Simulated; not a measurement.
# AlClH6O2Si2: molecular dynamics

Aim: follow the molecule's vibrations and see whether its bonds hold. The start is relaxed first. Runs: 40 steps of 3 fs under a Langevin thermostat at 2000 K; 166 steps of 0.5 fs at constant energy, with velocities drawn for 500 K; 166 steps of 1 fs at constant energy, with velocities drawn for 1500 K.

Program: an electronic-structure code. Level of theory: RKS PBE-D4/6-31G. These are calculated values, not measurements.

## (1) The system as given

Bond lengths: Al1–O2 1.780 Å, O2–Si3 1.680 Å, Si3–H4 1.460 Å, Si3–H5 1.460 Å, Si3–H6 1.460 Å, Al1–Cl7 2.230 Å, Al1–O8 1.780 Å, O8–Si9 1.680 Å, Si9–H10 1.460 Å, Si9–H11 1.460 Å, Si9–H12 1.460 Å. Angles (14 of 17 angles, heavy atoms first): Al1–O2–Si3 125.0°, O2–Al1–Cl7 120.0°, O2–Al1–O8 120.0°, Cl7–Al1–O8 120.0°, Al1–O8–Si9 125.0°, O2–Si3–H4 109.5°, O2–Si3–H5 109.5°, O2–Si3–H6 109.5°, O8–Si9–H10 109.5°, O8–Si9–H11 109.5°, O8–Si9–H12 109.5°, H4–Si3–H5 109.4°, H4–Si3–H6 109.4°, H5–Si3–H6 109.4°.

Structure file:

```xyz
12

Al    0.0000    0.0000    0.0000
O     0.0000    0.0000    1.7800
Si   -1.3147   -0.4067    2.7436
H    -2.2390   -1.2403    1.9804
H    -0.8506   -1.1432    3.9157
H    -1.9987    0.8095    3.1733
Cl    1.9312    0.0000   -1.1150
O    -1.5415    0.0000   -0.8900
Si   -2.6907   -1.2238   -0.8267
H    -2.2881   -2.2198    0.1620
H    -3.9833   -0.6595   -0.4496
H    -2.8007   -1.8572   -2.1376
```

## (2) Relaxing the start

Contents of input.yaml:

```yaml
crystal:
  periodic: [false, false, false]
  atoms:
    - { symbol: Al, position_ang: [0.0, 0.0, 0.0] }
    - { symbol: O, position_ang: [0.0, 0.0, 1.78] }
    - { symbol: Si, position_ang: [-1.3147, -0.4067, 2.7436] }
    - { symbol: H, position_ang: [-2.239, -1.2403, 1.9804] }
    - { symbol: H, position_ang: [-0.8506, -1.1432, 3.9157] }
    - { symbol: H, position_ang: [-1.9987, 0.8095, 3.1733] }
    - { symbol: Cl, position_ang: [1.9312, 0.0, -1.115] }
    - { symbol: O, position_ang: [-1.5415, 0.0, -0.89] }
    - { symbol: Si, position_ang: [-2.6907, -1.2238, -0.8267] }
    - { symbol: H, position_ang: [-2.2881, -2.2198, 0.162] }
    - { symbol: H, position_ang: [-3.9833, -0.6595, -0.4496] }
    - { symbol: H, position_ang: [-2.8007, -1.8572, -2.1376] }
basis:
  gaussian: { orbitals: "6-31G" }
hamiltonian:
  xc: pbe
  dispersion: d4
relax:
  f_tol: 0.02
  max_steps: 40
output:
  orbitals: {}
```

Launch:

```sh
> dft run input.yaml --threads 2 --pin off --max-ram 3072MiB --backend cpu --events-out ev --progress --plain --runs-dir out
```

The log of the run, cut to the lines that bear on the results:

```text
Warning: RAYON_NUM_THREADS=2 ignored (pool sized by the plan → 2); use --threads N
[...]
Functional definition: PBE
[...]
978 factors; integrals over basis functions are off by at most 1.5e-4 eV
[...]
mean field -39044.12452964 eV, -1434.8451114062 hartree, gradient 9.7e-6 eV, S^2 0.000000; 0 other end points of the search recorded, 0 dependent functions left out
[...]
reference -39044.12458310 eV, -1434.8451133706 hartree; 40, 40 occupied and 42, 42 virtual orbitals, 978 factors
relax step   1: F+E_penalty+E_count = -39044.45964697 eV  Δ(F+E_penalty+E_count) = +0.000e0 eV  max|allowed force component| = 2.439e0 eV/Å  Δτ_max = 0.0000 Å  (27 SCF iters, accepted)
[...]
relax step  10: F+E_penalty+E_count = -39045.36072251 eV  Δ(F+E_penalty+E_count) = -1.079e-2 eV  max|allowed force component| = 3.543e-1 eV/Å  Δτ_max = 0.1952 Å  (28 SCF iters, accepted)
[...]
relax step  11: F+E_penalty+E_count = -39045.37218065 eV  Δ(F+E_penalty+E_count) = -1.146e-2 eV  max|allowed force component| = 2.943e-1 eV/Å  Δτ_max = 0.1937 Å  (28 SCF iters, accepted)
[...]
978 factors; integrals over basis functions are off by at most 1.7e-4 eV
mean field -39045.08801478 eV, -1434.8805188318 hartree, gradient 9.8e-6 eV, S^2 0.000000; 0 other end points of the search recorded, 0 dependent functions left out
[...]
reference -39045.08807015 eV, -1434.8805208667 hartree; 40, 40 occupied and 42, 42 virtual orbitals, 978 factors
```

## (3) The log goes on: start relaxed

Output, continued:

```text
relax step  12: F+E_penalty+E_count = -39045.37700885 eV  Δ(F+E_penalty+E_count) = -4.828e-3 eV  max|allowed force component| = 2.179e-1 eV/Å  Δτ_max = 0.0929 Å  (28 SCF iters, accepted)
these checks for a lower state are left out or cut short: starts, cluster_reference, orbital_swaps, neighbouring_geometries, increment
978 factors; integrals over basis functions are off by at most 1.7e-4 eV
mean field evaluation 96: about -39045.0882 eV, gradient 1.3e0 eV
mean field -39045.09349326 eV, -1434.8807201623 hartree, gradient 9.9e-6 eV, S^2 0.000000; 0 other end points of the search recorded, 0 dependent functions left out
the calculation of the forces begins
reference -39045.09354866 eV, -1434.8807221982 hartree; 40, 40 occupied and 42, 42 virtual orbitals, 978 factors
relax step  13: F+E_penalty+E_count = -39045.38229463 eV  Δ(F+E_penalty+E_count) = -5.286e-3 eV  max|allowed force component| = 1.228e-1 eV/Å  Δτ_max = 0.0735 Å  (29 SCF iters, accepted)
these checks for a lower state are left out or cut short: starts, cluster_reference, orbital_swaps, neighbouring_geometries, increment
978 factors; integrals over basis functions are off by at most 1.7e-4 eV
mean field -39045.09779569 eV, -1434.8808782737 hartree, gradient 1.0e-5 eV, S^2 0.000000; 0 other end points of the search recorded, 0 dependent functions left out
the calculation of the forces begins
reference -39045.09785119 eV, -1434.8808803133 hartree; 40, 40 occupied and 42, 42 virtual orbitals, 978 factors
relax step  14: F+E_penalty+E_count = -39045.38611804 eV  Δ(F+E_penalty+E_count) = -3.823e-3 eV  max|allowed force component| = 1.272e-1 eV/Å  Δτ_max = 0.1037 Å  (28 SCF iters, accepted)
these checks for a lower state are left out or cut short: starts, cluster_reference, orbital_swaps, neighbouring_geometries, increment
978 factors; integrals over basis functions are off by at most 1.7e-4 eV
mean field -39045.10137917 eV, -1434.8810099643 hartree, gradient 1.0e-5 eV, S^2 0.000000; 0 other end points of the search recorded, 0 dependent functions left out
the calculation of the forces begins
reference -39045.10143482 eV, -1434.8810120094 hartree; 40, 40 occupied and 42, 42 virtual orbitals, 978 factors
relax step  15: F+E_penalty+E_count = -39045.38942649 eV  Δ(F+E_penalty+E_count) = -3.308e-3 eV  max|allowed force component| = 1.097e-1 eV/Å  Δτ_max = 0.0776 Å  (28 SCF iters, accepted)
these checks for a lower state are left out or cut short: starts, cluster_reference, orbital_swaps, neighbouring_geometries, increment
978 factors; integrals over basis functions are off by at most 1.7e-4 eV
mean field -39045.10316094 eV, -1434.8810754430 hartree, gradient 1.0e-5 eV, S^2 0.000000; 0 other end points of the search recorded, 0 dependent functions left out
the calculation of the forces begins
reference -39045.10321663 eV, -1434.8810774895 hartree; 40, 40 occupied and 42, 42 virtual orbitals, 978 factors
relax step  16: F+E_penalty+E_count = -39045.39130077 eV  Δ(F+E_penalty+E_count) = -1.874e-3 eV  max|allowed force component| = 9.984e-2 eV/Å  Δτ_max = 0.0429 Å  (29 SCF iters, accepted)
these checks for a lower state are left out or cut short: starts, cluster_reference, orbital_swaps, neighbouring_geometries, increment
978 factors; integrals over basis functions are off by at most 1.7e-4 eV
mean field evaluation 128: about -39045.1047 eV, gradient 4.4e-4 eV
mean field -39045.10471754 eV, -1434.8811326471 hartree, gradient 1.0e-5 eV, S^2 0.000000; 0 other end points of the search recorded, 0 dependent functions left out
the calculation of the forces begins
reference -39045.10477319 eV, -1434.8811346920 hartree; 40, 40 occupied and 42, 42 virtual orbitals, 978 factors
relax step  17: F+E_penalty+E_count = -39045.39294230 eV  Δ(F+E_penalty+E_count) = -1.642e-3 eV  max|allowed force component| = 5.718e-2 eV/Å  Δτ_max = 0.0617 Å  (28 SCF iters, accepted)
these checks for a lower state are left out or cut short: starts, cluster_reference, orbital_swaps, neighbouring_geometries, increment
978 factors; integrals over basis functions are off by at most 1.7e-4 eV
mean field -39045.10522630 eV, -1434.8811513438 hartree, gradient 1.0e-5 eV, S^2 0.000000; 0 other end points of the search recorded, 0 dependent functions left out
the calculation of the forces begins
reference -39045.10528189 eV, -1434.8811533865 hartree; 40, 40 occupied and 42, 42 virtual orbitals, 978 factors
relax step  18: F+E_penalty+E_count = -39045.39350305 eV  Δ(F+E_penalty+E_count) = -5.607e-4 eV  max|allowed force component| = 4.140e-2 eV/Å  Δτ_max = 0.0446 Å  (29 SCF iters, accepted)
these checks for a lower state are left out or cut short: starts, cluster_reference, orbital_swaps, neighbouring_geometries, increment
978 factors; integrals over basis functions are off by at most 1.7e-4 eV
mean field -39045.10523861 eV, -1434.8811517959 hartree, gradient 2.3e-5 eV, S^2 0.000000; 0 other end points of the search recorded, 0 dependent functions left out
the calculation of the forces begins
reference -39045.10529417 eV, -1434.8811538379 hartree; 40, 40 occupied and 42, 42 virtual orbitals, 978 factors
relax step  19: F+E_penalty+E_count = -39045.39360675 eV  Δ(F+E_penalty+E_count) = -1.037e-4 eV  max|allowed force component| = 2.614e-2 eV/Å  Δτ_max = 0.0128 Å  (21 SCF iters, accepted)
these checks for a lower state are left out or cut short: starts, cluster_reference, orbital_swaps, neighbouring_geometries, increment
978 factors; integrals over basis functions are off by at most 1.7e-4 eV
mean field -39045.10526869 eV, -1434.8811529014 hartree, gradient 6.7e-6 eV, S^2 0.000000; 0 other end points of the search recorded, 0 dependent functions left out
the calculation of the forces begins
reference -39045.10532425 eV, -1434.8811549433 hartree; 40, 40 occupied and 42, 42 virtual orbitals, 978 factors
relax step  20: F+E_penalty+E_count = -39045.39365514 eV  Δ(F+E_penalty+E_count) = -4.839e-5 eV  max|allowed force component| = 1.481e-2 eV/Å  Δτ_max = 0.0044 Å  (22 SCF iters, accepted)
978 factors; integrals over basis functions are off by at most 1.7e-4 eV
mean field evaluation 160: about -39045.1049 eV, gradient 4.5e-1 eV
mean field -39045.10526869 eV, -1434.8811529014 hartree, gradient 6.7e-6 eV, S^2 0.000000; 1 other end points of the search recorded, 0 dependent functions left out
the calculation of the forces begins
reference -39045.10532425 eV, -1434.8811549433 hartree; 40, 40 occupied and 42, 42 virtual orbitals, 978 factors
Total energy: -39045.39371070 eV, -1434.8917529499 hartree
Atom 0 at    -0.556099    -0.304928     0.258521 Å, force     0.000553    -0.007293    -0.010891 eV/Å
Atom 1 at    -0.726273    -0.198798     1.944578 Å, force     0.000296     0.009734    -0.001373 eV/Å
Atom 2 at    -0.851591    -0.057156     3.645084 Å, force    -0.001844    -0.006631     0.011118 eV/Å
Atom 3 at    -2.090086    -0.786351     4.126817 Å, force     0.002674     0.003296    -0.000128 eV/Å
Atom 4 at     0.370693    -0.667910     4.299605 Å, force    -0.002209     0.002218    -0.000261 eV/Å
Atom 5 at    -0.953745     1.405410     4.027358 Å, force    -0.000206    -0.002822    -0.000408 eV/Å
Atom 6 at     1.321908     0.411236    -0.617604 Å, force    -0.003170     0.000142    -0.000897 eV/Å
Atom 7 at    -1.730833    -0.927733    -0.798024 Å, force    -0.001512    -0.003373    -0.002270 eV/Å
Atom 8 at    -2.882262    -1.561905    -1.894352 Å, force     0.014807     0.008187    -0.004550 eV/Å
Atom 9 at    -3.259733    -2.967508    -1.473644 Å, force    -0.003196    -0.004351     0.000238 eV/Å
Atom 10 at    -4.119103    -0.687011    -1.889496 Å, force    -0.001884     0.000119    -0.000393 eV/Å
Atom 11 at    -2.298976    -1.598346    -3.292743 Å, force    -0.004310     0.000773     0.009815 eV/Å
Dipole moment:    -0.505169    -0.190325     0.236894 e Å
```

Run time: 36 s. Hardware: 2 threads of Intel Xeon 6975P-C (Granite Rapids), shared host; peak memory 0.18 GiB.

Step by step:

| step | energy from step 1 (eV) | largest force component (eV/Å) |
| --- | --- | --- |
| 1 | 0.0000 | 2.4389 |
| 2 | -0.4647 | 1.1992 |
| 3 | -0.6221 | 0.3893 |
| 4 | -0.6854 | 0.4863 |
| 5 | -0.7617 | 0.2735 |
| 6 | -0.8190 | 0.1571 |
| 7 | -0.8438 | 0.2241 |
| 8 | -0.8558 | 0.3888 |
| 9 | -0.8903 | 0.0309 |
| 10 | -0.9011 | 0.3543 |
| 11 | -0.9125 | 0.2943 |
| 12 | -0.9174 | 0.2179 |
| 13 | -0.9226 | 0.1228 |
| 14 | -0.9265 | 0.1272 |
| 15 | -0.9298 | 0.1097 |
| 16 | -0.9317 | 0.0998 |
| 17 | -0.9333 | 0.0572 |
| 18 | -0.9339 | 0.0414 |
| 19 | -0.9340 | 0.0261 |
| 20 | -0.9340 | 0.0148 |

Step 1 is the start.

After: Bond lengths: Al1–O2 1.698 Å, O2–Si3 1.711 Å, Si3–H4 1.516 Å, Si3–H5 1.515 Å, Si3–H6 1.515 Å, Al1–Cl7 2.193 Å, Al1–O8 1.698 Å, O8–Si9 1.712 Å, Si9–H10 1.515 Å, Si9–H11 1.515 Å, Si9–H12 1.516 Å. Angles (14 of 17 angles, heavy atoms first): Al1–O2–Si3 178.1°, O2–Al1–Cl7 117.5°, O2–Al1–O8 124.8°, Cl7–Al1–O8 117.6°, Al1–O8–Si9 178.5°, O2–Si3–H4 109.6°, O2–Si3–H5 109.7°, O2–Si3–H6 109.6°, O8–Si9–H10 109.5°, O8–Si9–H11 109.5°, O8–Si9–H12 109.9°, H4–Si3–H5 109.1°, H4–Si3–H6 109.2°, H5–Si3–H6 109.5°.

## (4) Run 1

40 steps of 3 fs under a Langevin thermostat at 2000 K, from the relaxed start.

Contents of input.yaml:

```yaml
crystal:
  periodic: [false, false, false]
  atoms:
    - { symbol: Al, position_ang: [-0.556099, -0.304928, 0.258521] }
    - { symbol: O, position_ang: [-0.726273, -0.198798, 1.944578] }
    - { symbol: Si, position_ang: [-0.851591, -0.057156, 3.645084] }
    - { symbol: H, position_ang: [-2.090086, -0.786351, 4.126817] }
    - { symbol: H, position_ang: [0.370693, -0.66791, 4.299605] }
    - { symbol: H, position_ang: [-0.953745, 1.40541, 4.027358] }
    - { symbol: Cl, position_ang: [1.321908, 0.411236, -0.617604] }
    - { symbol: O, position_ang: [-1.730833, -0.927733, -0.798024] }
    - { symbol: Si, position_ang: [-2.882262, -1.561905, -1.894352] }
    - { symbol: H, position_ang: [-3.259733, -2.967508, -1.473644] }
    - { symbol: H, position_ang: [-4.119103, -0.687011, -1.889496] }
    - { symbol: H, position_ang: [-2.298976, -1.598346, -3.292743] }
basis:
  gaussian: { orbitals: "6-31G" }
hamiltonian:
  xc: pbe
  dispersion: d4
md:
  timestep: 3.0
  n_steps: 40
  ensemble: nvt_langevin
  temperature: 2000.0
  initial_velocities: maxwell_boltzmann
  seed: 6110
  friction: 0.05
```

Launch:

```sh
> dft run input.yaml --threads 2 --pin off --max-ram 3072MiB --backend cpu --events-out ev --progress --plain --runs-dir out
```

The log of the run, cut to the lines that bear on the results:

```text
Warning: RAYON_NUM_THREADS=2 ignored (pool sized by the plan → 2); use --threads N
[...]
[... 1 set-up line as earlier in the session ...]
[...]
979 factors; integrals over basis functions are off by at most 1.7e-4 eV
[...]
mean field -39045.10526849 eV, -1434.8811528943 hartree, gradient 6.0e-5 eV, S^2 0.000000; 0 other end points of the search recorded, 0 dependent functions left out
[...]
reference -39045.10532405 eV, -1434.8811549358 hartree; 40, 40 occupied and 42, 42 virtual orbitals, 979 factors
[...]
Atom 7 at    -1.306720    -0.990057    -1.146179 Å, force     0.213748    -0.992964     1.092858 eV/Å
Atom 8 at    -2.572498    -2.132341    -1.451790 Å, force    -0.834082     1.268374    -3.300940 eV/Å
Atom 9 at    -2.206161    -3.253334    -2.386300 Å, force     0.551194    -0.664770     0.582536 eV/Å
Atom 10 at    -3.412956    -2.500162    -0.296764 Å, force    -0.285386    -0.149952     0.538231 eV/Å
Atom 11 at    -3.268597    -1.373476    -2.694362 Å, force    -0.130171    -0.320744     1.364357 eV/Å
Dipole moment:    -0.273688    -0.868506     0.403792 e Å
```

It took 67 s on 2 threads of Intel Xeon 6975P-C (Granite Rapids), shared host; peak memory 0.16 GiB.

## (5) Frames and traces

The trajectory, every 3 steps (energies from step 0):

| time (fs) | T (K) | potential energy change (meV/atom) |
| --- | --- | --- |
| 0.0 | 1833 | 0.0 |
| 9.0 | 1192 | 225.5 |
| 18.0 | 1548 | 168.5 |
| 27.0 | 2029 | 140.5 |
| 36.0 | 2057 | 148.0 |
| 45.0 | 2043 | 238.2 |
| 54.0 | 1909 | 232.3 |
| 63.0 | 1456 | 230.6 |
| 72.0 | 1956 | 209.0 |
| 81.0 | 2034 | 162.9 |
| 90.0 | 1280 | 165.6 |
| 99.0 | 1392 | 175.5 |
| 108.0 | 1808 | 212.5 |
| 117.0 | 1892 | 148.0 |
| 120.0 | 1485 | 172.1 |

time (fs), T (K) and a bar:
```
      0.0       1833 #################
      6.0       2191 ##########################
      9.0       1192 ##
     15.0       1102 
     21.0       1705 ##############
     27.0       2029 ######################
     30.0       1306 #####
     36.0       2057 #######################
     42.0       1627 ############
     48.0       1879 ##################
     51.0       1939 ####################
     57.0       2175 #########################
     63.0       1456 ########
     69.0       1888 ###################
     72.0       1956 ####################
     78.0       2365 ##############################
     84.0       1768 ################
     90.0       1280 ####
     93.0       1641 #############
     99.0       1392 #######
    105.0       1572 ###########
    111.0       1974 #####################
    114.0       1728 ###############
    120.0       1485 #########
```

(Part 1 of 3 ends here.)
